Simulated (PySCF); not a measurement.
# C₄CdN₆, a cluster of ions: interaction energy, part 3 of 4

PySCF 2.14.0. Atoms count from 0, parts from 1.

## Step 9: Counterpoise and decomposition: 2.94 Å

Job settings and geometry (Å):

```
{"job": {"kind": "inter", "xc": "PBE", "basis": "def2-SVP", "disp": "d3bj"}, "charge": 0, "multiplicity": 1, "parts": [{"atoms": "0-0", "charge": 2, "multiplicity": 1}, {"atoms": "1-5", "charge": -1, "multiplicity": 1}, {"atoms": "6-10", "charge": -1, "multiplicity": 1}]}
Cd     0.778430    -0.009089    -0.850016
N     -0.023907    -1.779371    -1.098386
C     -0.503302    -2.852737    -1.289377
N     -0.936361    -4.000523    -1.382702
C     -1.738723    -4.718347    -2.124937
N     -2.439375    -5.412036    -2.743694
N      4.887354     6.286440    -0.447312
C      3.942175     5.607338    -0.428844
N      2.836646     4.908754    -0.404876
C      2.455215     3.739678    -0.451146
N      1.969541     2.652290    -0.474702
```

Level: PBE-D3(BJ)/def2-SVP interaction energy, counterpoise and uncorrected, gas phase.

Standard output:

```text
part 1, own basis, geometry of the cluster: E = -166.7717701958 (as before)

part 2, own basis, geometry of the cluster: E = -240.0338598430 (as before)

part 3, own basis, geometry of the cluster: E = -240.0339069730 (as before)

part 1, own basis, relaxed alone: E = -166.7717701958 (as before)

part 2, own basis, relaxed alone: E = -240.0415354910 (as before)

part 3, own basis, relaxed alone: E = -240.0415354910 (as before)

cluster
final grid: 125192 points
cycle   1  E = -641.5579369279  dE =  5.786e+00  |g| = 3.203e+00  |ddm| = 5.183e+00
cycle   2  E = -511.0948962440  dE =  1.305e+02  |g| = 1.160e+01  |ddm| = 4.451e+01
cycle   3  E = -596.1567692323  dE = -8.506e+01  |g| = 8.995e+00  |ddm| = 4.477e+01
cycle   4  E = -638.1151464958  dE = -4.196e+01  |g| = 3.910e+00  |ddm| = 1.204e+01
cycle   5  E = -616.1183284453  dE =  2.200e+01  |g| = 5.390e+00  |ddm| = 1.309e+01
cycle   6  E = -633.1063821243  dE = -1.699e+01  |g| = 4.746e+00  |ddm| = 1.473e+01
cycle   7  E = -646.9318105459  dE = -1.383e+01  |g| = 1.469e+00  |ddm| = 7.974e+00
cycle   8  E = -640.8975847730  dE =  6.034e+00  |g| = 2.939e+00  |ddm| = 4.146e+00
cycle   9  E = -647.2828337205  dE = -6.385e+00  |g| = 1.042e+00  |ddm| = 3.989e+00
cycle  10  E = -646.1210824805  dE =  1.162e+00  |g| = 1.836e+00  |ddm| = 3.418e+00
cycle  11  E = -647.5548699214  dE = -1.434e+00  |g| = 3.916e-01  |ddm| = 3.177e+00
cycle  12  E = -646.9606654075  dE =  5.942e-01  |g| = 9.853e-01  |ddm| = 3.392e+00
cycle  13  E = -647.5981035742  dE = -6.374e-01  |g| = 2.415e-01  |ddm| = 3.237e+00
cycle  14  E = -647.1216716593  dE =  4.764e-01  |g| = 7.616e-01  |ddm| = 3.077e+00
cycle  15  E = -647.6030293928  dE = -4.814e-01  |g| = 1.904e-01  |ddm| = 2.519e+00
cycle  16  E = -647.5951753102  dE =  7.854e-03  |g| = 1.965e-01  |ddm| = 1.410e+00
cycle  17  E = -647.6028630698  dE = -7.688e-03  |g| = 1.698e-01  |ddm| = 1.479e+00
cycle  18  E = -647.6114113305  dE = -8.548e-03  |g| = 1.027e-01  |ddm| = 9.946e-01
cycle  19  E = -647.1480520616  dE =  4.634e-01  |g| = 7.247e-01  |ddm| = 2.965e+00
cycle  20  E = -647.1748878650  dE = -2.684e-02  |g| = 7.180e-01  |ddm| = 1.947e-01
cycle  21  E = -647.6133092076  dE = -4.384e-01  |g| = 9.022e-02  |ddm| = 2.847e+00
cycle  22  E = -647.5958909638  dE =  1.742e-02  |g| = 1.979e-01  |ddm| = 1.042e+00
cycle  23  E = -647.5216486955  dE =  7.424e-02  |g| = 4.123e-01  |ddm| = 6.242e-01
cycle  24  E = -647.5760131067  dE = -5.436e-02  |g| = 2.745e-01  |ddm| = 4.088e-01
cycle  25  E = -647.6036535493  dE = -2.764e-02  |g| = 1.594e-01  |ddm| = 3.298e-01
cycle  26  E = -647.6174551070  dE = -1.380e-02  |g| = 4.709e-02  |ddm| = 3.689e-01
cycle  27  E = -647.6122202269  dE =  5.235e-03  |g| = 9.438e-02  |ddm| = 6.265e-01
cycle  28  E = -647.6183445013  dE = -6.124e-03  |g| = 2.781e-02  |ddm| = 3.374e-01
cycle  29  E = -647.6172502062  dE =  1.094e-03  |g| = 5.112e-02  |ddm| = 3.043e-01
cycle  30  E = -647.6186599524  dE = -1.410e-03  |g| = 1.847e-02  |ddm| = 1.170e-01
cycle  31  E = -647.6187277740  dE = -6.782e-05  |g| = 1.563e-02  |ddm| = 1.249e-02
cycle  32  E = -647.6177234126  dE =  1.004e-03  |g| = 4.254e-02  |ddm| = 1.013e-01
cycle  33  E = -647.6187878848  dE = -1.064e-03  |g| = 1.203e-02  |ddm| = 1.138e-01
cycle  34  E = -647.6188648036  dE = -7.692e-05  |g| = 5.227e-03  |ddm| = 2.678e-02
cycle  35  E = -647.6188284897  dE =  3.631e-05  |g| = 9.007e-03  |ddm| = 1.574e-02
cycle  36  E = -647.6188707498  dE = -4.226e-05  |g| = 4.094e-03  |ddm| = 1.911e-02
cycle  37  E = -647.6187944736  dE =  7.628e-05  |g| = 1.135e-02  |ddm| = 6.277e-02
cycle  38  E = -647.6188820633  dE = -8.759e-05  |g| = 1.010e-04  |ddm| = 4.605e-02
cycle  39  E = -647.6188820561  dE =  7.212e-09  |g| = 1.359e-04  |ddm| = 2.564e-04
cycle  40  E = -647.6188820650  dE = -8.904e-09  |g| = 7.275e-05  |ddm| = 2.620e-04
cycle  41  E = -647.6188820088  dE =  5.617e-08  |g| = 2.987e-04  |ddm| = 1.481e-03
cycle  42  E = -647.6188820678  dE = -5.900e-08  |g| = 3.077e-05  |ddm| = 1.072e-03
cycle  43  E = -647.6188820682  dE = -4.234e-10  |g| = 1.729e-05  |ddm| = 5.351e-05
converged SCF energy = -647.6188820682

part 1 in the basis of the cluster
final grid: 125192 points
cycle   1  E = -166.7718971310  dE = -1.293e-04  |g| = 9.759e-04  |ddm| = 6.700e-02
cycle   2  E = -166.7718971947  dE = -6.364e-08  |g| = 7.416e-04  |ddm| = 1.368e-03
cycle   3  E = -166.7718972796  dE = -8.493e-08  |g| = 4.862e-05  |ddm| = 5.767e-04
cycle   4  E = -166.7718972800  dE = -3.890e-10  |g| = 1.795e-05  |ddm| = 4.887e-05
converged SCF energy = -166.7718972800

part 2 in the basis of the cluster
final grid: 125192 points
cycle   1  E = -240.0438800742  dE = -1.000e-02  |g| = 4.228e-02  |ddm| = 7.839e-01
cycle   2  E = -240.0411670589  dE =  2.713e-03  |g| = 1.125e-01  |ddm| = 1.278e-01
cycle   3  E = -240.0441706016  dE = -3.004e-03  |g| = 2.663e-02  |ddm| = 1.073e-01
cycle   4  E = -240.0443328428  dE = -1.622e-04  |g| = 6.938e-03  |ddm| = 2.338e-02
cycle   5  E = -240.0443425624  dE = -9.720e-06  |g| = 3.927e-03  |ddm| = 8.578e-03
cycle   6  E = -240.0443455012  dE = -2.939e-06  |g| = 1.388e-03  |ddm| = 3.421e-03
cycle   7  E = -240.0443459684  dE = -4.671e-07  |g| = 1.061e-04  |ddm| = 1.136e-03
cycle   8  E = -240.0443459708  dE = -2.419e-09  |g| = 4.810e-05  |ddm| = 1.368e-04
cycle   9  E = -240.0443459713  dE = -5.086e-10  |g| = 6.570e-06  |ddm| = 3.947e-05
converged SCF energy = -240.0443459713

part 3 in the basis of the cluster
final grid: 125192 points
cycle   1  E = -240.0407169803  dE = -6.812e-03  |g| = 3.235e-02  |ddm| = 4.939e-01
cycle   2  E = -240.0389225074  dE =  1.794e-03  |g| = 9.120e-02  |ddm| = 1.055e-01
cycle   3  E = -240.0409110148  dE = -1.989e-03  |g| = 1.781e-02  |ddm| = 8.377e-02
cycle   4  E = -240.0409796927  dE = -6.868e-05  |g| = 5.869e-03  |ddm| = 1.633e-02
cycle   5  E = -240.0409867515  dE = -7.059e-06  |g| = 3.168e-03  |ddm| = 7.034e-03
cycle   6  E = -240.0409887132  dE = -1.962e-06  |g| = 9.897e-04  |ddm| = 2.648e-03
cycle   7  E = -240.0409889545  dE = -2.412e-07  |g| = 8.229e-05  |ddm| = 8.516e-04
cycle   8  E = -240.0409889556  dE = -1.162e-09  |g| = 4.571e-05  |ddm| = 1.060e-04
cycle   9  E = -240.0409889561  dE = -4.664e-10  |g| = 3.304e-06  |ddm| = 3.632e-05
converged SCF energy = -240.0409889561

Interaction energy (kcal/mol)
  counterpoise     -479.814
  uncorrected      -490.910
  dispersion part    -1.872
  deformation         9.664
  binding          -470.150

Decomposition of the uncorrected value (kcal/mol)
  electrostatic    -411.916
  Pauli              95.567
  orbital          -172.689
  dispersion         -1.872

Charge of each part in the cluster: 1.419 -0.805 -0.614
```

It took 66 s on 1 thread of Arm Neoverse N1, shared host; peak memory 0.56 GiB.

Counterpoise interaction energy: -479.8 kcal/mol.

## Step 10: Counterpoise and decomposition: 1.67 Å

The job, as its differences from that of step 9:

```diff
@@ -7,6 +7,6 @@
 N     -2.439375    -5.412036    -2.743694
-N      4.887354     6.286440    -0.447312
-C      3.942175     5.607338    -0.428844
-N      2.836646     4.908754    -0.404876
-C      2.455215     3.739678    -0.451146
-N      1.969541     2.652290    -0.474702
+N      4.371206     5.133176    -0.609947
+C      3.426027     4.454074    -0.591480
+N      2.320498     3.755490    -0.567511
+C      1.939067     2.586413    -0.613782
+N      1.453393     1.499026    -0.637338
```

Method: PBE-D3(BJ)/def2-SVP interaction energy, counterpoise and uncorrected, gas phase.

Standard output:

```text
part 1, own basis, geometry of the cluster: E = -166.7717701958 (as before)

part 2, own basis, geometry of the cluster: E = -240.0338598430 (as before)

part 3, own basis, geometry of the cluster: E = -240.0339069730 (as before)

part 1, own basis, relaxed alone: E = -166.7717701958 (as before)

part 2, own basis, relaxed alone: E = -240.0415354910 (as before)

part 3, own basis, relaxed alone: E = -240.0415354910 (as before)

cluster
final grid: 125192 points
cycle   1  E = -644.2418568628  dE =  2.992e+00  |g| = 2.957e+00  |ddm| = 5.377e+00
cycle   2  E = -534.3939223118  dE =  1.098e+02  |g| = 1.121e+01  |ddm| = 4.199e+01
cycle   3  E = -645.6611756559  dE = -1.113e+02  |g| = 2.833e+00  |ddm| = 4.156e+01
cycle   4  E = -646.9317013027  dE = -1.271e+00  |g| = 1.783e+00  |ddm| = 3.263e+00
cycle   5  E = -647.4637906442  dE = -5.321e-01  |g| = 8.795e-01  |ddm| = 1.632e+00
cycle   6  E = -647.6094401524  dE = -1.456e-01  |g| = 4.553e-01  |ddm| = 1.009e+00
cycle   7  E = -647.6473070274  dE = -3.787e-02  |g| = 2.018e-01  |ddm| = 4.708e-01
cycle   8  E = -647.6553269027  dE = -8.020e-03  |g| = 8.132e-02  |ddm| = 2.094e-01
cycle   9  E = -647.6562736606  dE = -9.468e-04  |g| = 4.513e-02  |ddm| = 7.795e-02
cycle  10  E = -647.6566998371  dE = -4.262e-04  |g| = 1.540e-02  |ddm| = 4.411e-02
cycle  11  E = -647.6567532768  dE = -5.344e-05  |g| = 3.662e-03  |ddm| = 1.250e-02
cycle  12  E = -647.6567553637  dE = -2.087e-06  |g| = 2.822e-03  |ddm| = 5.086e-03
cycle  13  E = -647.6567571167  dE = -1.753e-06  |g| = 7.171e-04  |ddm| = 2.521e-03
cycle  14  E = -647.6567572266  dE = -1.099e-07  |g| = 1.546e-04  |ddm| = 6.788e-04
cycle  15  E = -647.6567572235  dE =  3.080e-09  |g| = 2.012e-04  |ddm| = 2.517e-04
cycle  16  E = -647.6567572315  dE = -7.998e-09  |g| = 7.418e-05  |ddm| = 1.759e-04
cycle  17  E = -647.6567572327  dE = -1.218e-09  |g| = 1.285e-05  |ddm| = 6.373e-05
cycle  18  E = -647.6567572327  dE = -3.138e-11  |g| = 7.058e-06  |ddm| = 1.383e-05
converged SCF energy = -647.6567572327

part 1 in the basis of the cluster
final grid: 125192 points
cycle   1  E = -166.7720081436  dE = -2.429e-04  |g| = 1.909e-03  |ddm| = 1.619e-01
cycle   2  E = -166.7720083151  dE = -1.715e-07  |g| = 1.618e-03  |ddm| = 3.823e-03
cycle   3  E = -166.7720087835  dE = -4.685e-07  |g| = 4.801e-05  |ddm| = 1.771e-03
cycle   4  E = -166.7720087839  dE = -4.082e-10  |g| = 7.611e-06  |ddm| = 4.236e-05
converged SCF energy = -166.7720087839

part 2 in the basis of the cluster
final grid: 125192 points
cycle   1  E = -240.0442648423  dE = -1.039e-02  |g| = 4.243e-02  |ddm| = 8.770e-01
cycle   2  E = -240.0415323939  dE =  2.732e-03  |g| = 1.130e-01  |ddm| = 1.310e-01
cycle   3  E = -240.0445592426  dE = -3.027e-03  |g| = 2.665e-02  |ddm| = 1.081e-01
cycle   4  E = -240.0447216627  dE = -1.624e-04  |g| = 6.961e-03  |ddm| = 2.361e-02
cycle   5  E = -240.0447313558  dE = -9.693e-06  |g| = 3.961e-03  |ddm| = 8.623e-03
cycle   6  E = -240.0447343478  dE = -2.992e-06  |g| = 1.404e-03  |ddm| = 3.454e-03
cycle   7  E = -240.0447348256  dE = -4.777e-07  |g| = 1.068e-04  |ddm| = 1.150e-03
cycle   8  E = -240.0447348280  dE = -2.430e-09  |g| = 4.795e-05  |ddm| = 1.389e-04
cycle   9  E = -240.0447348285  dE = -5.087e-10  |g| = 6.393e-06  |ddm| = 3.961e-05
converged SCF energy = -240.0447348285

part 3 in the basis of the cluster
final grid: 125192 points
cycle   1  E = -240.0454646791  dE = -1.155e-02  |g| = 4.501e-02  |ddm| = 9.917e-01
cycle   2  E = -240.0425169232  dE =  2.948e-03  |g| = 1.176e-01  |ddm| = 1.368e-01
cycle   3  E = -240.0457836357  dE = -3.267e-03  |g| = 2.917e-02  |ddm| = 1.143e-01
cycle   4  E = -240.0459802961  dE = -1.967e-04  |g| = 7.243e-03  |ddm| = 2.571e-02
cycle   5  E = -240.0459906849  dE = -1.039e-05  |g| = 4.190e-03  |ddm| = 9.071e-03
cycle   6  E = -240.0459940155  dE = -3.331e-06  |g| = 1.526e-03  |ddm| = 3.694e-03
cycle   7  E = -240.0459945776  dE = -5.621e-07  |g| = 1.130e-04  |ddm| = 1.238e-03
cycle   8  E = -240.0459945805  dE = -2.879e-09  |g| = 4.497e-05  |ddm| = 1.474e-04
cycle   9  E = -240.0459945809  dE = -4.440e-10  |g| = 7.654e-06  |ddm| = 3.854e-05
converged SCF energy = -240.0459945809

Interaction energy (kcal/mol)
  counterpoise     -500.691
  uncorrected      -515.239
  dispersion part    -2.437
  deformation         9.664
  binding          -491.027

Decomposition of the uncorrected value (kcal/mol)
  electrostatic    -663.516
  Pauli             415.823
  orbital          -265.109
  dispersion         -2.437

Charge of each part in the cluster: 1.668 -0.820 -0.848
```

Wall time 46 s (1 thread of Arm Neoverse N1, shared host); peak memory 0.56 GiB.

Counterpoise interaction energy: -500.7 kcal/mol.

## Step 11: Interaction energy: 1.57 Å

The job, as its differences from that of step 10:

```diff
@@ -7,6 +7,6 @@
 N     -2.439375    -5.412036    -2.743694
-N      4.371206     5.133176    -0.609947
-C      3.426027     4.454074    -0.591480
-N      2.320498     3.755490    -0.567511
-C      1.939067     2.586413    -0.613782
-N      1.453393     1.499026    -0.637338
+N      4.331502     5.044463    -0.622458
+C      3.386323     4.365361    -0.603991
+N      2.280794     3.666777    -0.580022
+C      1.899363     2.497700    -0.626293
+N      1.413689     1.410313    -0.649849
```

Level: PBE-D3(BJ)/def2-SVP interaction energy, counterpoise and uncorrected, gas phase.

Standard output:

```text
part 1, own basis, geometry of the cluster: E = -166.7717701958 (as before)

part 2, own basis, geometry of the cluster: E = -240.0338598430 (as before)

part 3, own basis, geometry of the cluster: E = -240.0339069730 (as before)

part 1, own basis, relaxed alone: E = -166.7717701958 (as before)

part 2, own basis, relaxed alone: E = -240.0415354910 (as before)

part 3, own basis, relaxed alone: E = -240.0415354910 (as before)

cluster
final grid: 125192 points
cycle   1  E = -646.2079844756  dE =  9.122e-01  |g| = 2.059e+00  |ddm| = 4.256e+00
cycle   2  E = -580.8119132795  dE =  6.540e+01  |g| = 1.164e+01  |ddm| = 1.724e+01
cycle   3  E = -645.4210891550  dE = -6.461e+01  |g| = 2.903e+00  |ddm| = 1.671e+01
cycle   4  E = -647.2526181625  dE = -1.832e+00  |g| = 1.146e+00  |ddm| = 2.719e+00
cycle   5  E = -647.5209096276  dE = -2.683e-01  |g| = 5.647e-01  |ddm| = 1.335e+00
cycle   6  E = -647.5082792819  dE =  1.263e-02  |g| = 6.246e-01  |ddm| = 9.308e-01
cycle   7  E = -647.5971459979  dE = -8.887e-02  |g| = 7.575e-02  |ddm| = 4.847e-01
cycle   8  E = -647.5983813763  dE = -1.235e-03  |g| = 4.450e-02  |ddm| = 1.006e-01
cycle   9  E = -647.5988571757  dE = -4.758e-04  |g| = 1.515e-02  |ddm| = 4.494e-02
cycle  10  E = -647.5988817168  dE = -2.454e-05  |g| = 1.111e-02  |ddm| = 1.965e-02
cycle  11  E = -647.5989106460  dE = -2.893e-05  |g| = 2.932e-03  |ddm| = 9.351e-03
cycle  12  E = -647.5989124974  dE = -1.851e-06  |g| = 1.092e-03  |ddm| = 2.886e-03
cycle  13  E = -647.5989126923  dE = -1.950e-07  |g| = 6.238e-04  |ddm| = 1.251e-03
cycle  14  E = -647.5989127687  dE = -7.638e-08  |g| = 1.948e-04  |ddm| = 5.946e-04
cycle  15  E = -647.5989127770  dE = -8.249e-09  |g| = 2.259e-05  |ddm| = 1.886e-04
cycle  16  E = -647.5989127767  dE =  2.847e-10  |g| = 4.167e-05  |ddm| = 4.629e-05
cycle  17  E = -647.5989127771  dE = -3.893e-10  |g| = 7.527e-06  |ddm| = 3.523e-05
converged SCF energy = -647.5989127771

part 1 in the basis of the cluster
final grid: 125192 points
cycle   1  E = -166.7720131176  dE = -2.498e-04  |g| = 1.962e-03  |ddm| = 1.885e-01
cycle   2  E = -166.7720132942  dE = -1.766e-07  |g| = 1.671e-03  |ddm| = 4.321e-03
cycle   3  E = -166.7720137909  dE = -4.967e-07  |g| = 4.690e-05  |ddm| = 1.945e-03
cycle   4  E = -166.7720137913  dE = -3.903e-10  |g| = 7.260e-06  |ddm| = 4.259e-05
converged SCF energy = -166.7720137913

part 2 in the basis of the cluster
final grid: 125192 points
cycle   1  E = -240.0443055320  dE = -1.043e-02  |g| = 4.243e-02  |ddm| = 9.050e-01
cycle   2  E = -240.0415749616  dE =  2.731e-03  |g| = 1.129e-01  |ddm| = 1.315e-01
cycle   3  E = -240.0445999265  dE = -3.025e-03  |g| = 2.665e-02  |ddm| = 1.082e-01
cycle   4  E = -240.0447623644  dE = -1.624e-04  |g| = 6.960e-03  |ddm| = 2.365e-02
cycle   5  E = -240.0447720430  dE = -9.679e-06  |g| = 3.965e-03  |ddm| = 8.628e-03
cycle   6  E = -240.0447750400  dE = -2.997e-06  |g| = 1.406e-03  |ddm| = 3.459e-03
cycle   7  E = -240.0447755195  dE = -4.794e-07  |g| = 1.069e-04  |ddm| = 1.152e-03
cycle   8  E = -240.0447755219  dE = -2.433e-09  |g| = 4.787e-05  |ddm| = 1.399e-04
cycle   9  E = -240.0447755224  dE = -5.079e-10  |g| = 6.397e-06  |ddm| = 3.960e-05
converged SCF energy = -240.0447755224

part 3 in the basis of the cluster
final grid: 125192 points
cycle   1  E = -240.0459044114  dE = -1.200e-02  |g| = 4.593e-02  |ddm| = 1.078e+00
cycle   2  E = -240.0428794387  dE =  3.025e-03  |g| = 1.192e-01  |ddm| = 1.394e-01
cycle   3  E = -240.0462314944  dE = -3.352e-03  |g| = 3.004e-02  |ddm| = 1.166e-01
cycle   4  E = -240.0464408576  dE = -2.094e-04  |g| = 7.330e-03  |ddm| = 2.649e-02
cycle   5  E = -240.0464514828  dE = -1.063e-05  |g| = 4.256e-03  |ddm| = 9.217e-03
cycle   6  E = -240.0464549134  dE = -3.431e-06  |g| = 1.562e-03  |ddm| = 3.767e-03
cycle   7  E = -240.0464555017  dE = -5.883e-07  |g| = 1.151e-04  |ddm| = 1.265e-03
cycle   8  E = -240.0464555047  dE = -3.030e-09  |g| = 4.350e-05  |ddm| = 1.519e-04
cycle   9  E = -240.0464555051  dE = -4.151e-10  |g| = 8.271e-06  |ddm| = 3.820e-05
converged SCF energy = -240.0464555051

Interaction energy (kcal/mol)
  counterpoise     -464.121
  uncorrected      -478.996
  dispersion part    -2.483
  deformation         9.664
  binding          -454.457

Decomposition of the uncorrected value (kcal/mol)
  electrostatic    -745.808
  Pauli             569.730
  orbital          -300.435
  dispersion         -2.483

Charge of each part in the cluster: 1.705 -0.828 -0.876
```

Run time: 45 s. Hardware: 1 thread of Arm Neoverse N1, shared host; peak memory 0.56 GiB.

In short: -464.1 kcal/mol with counterpoise, basis-set superposition error 14.88.

(Part 3 of 4 ends here.)
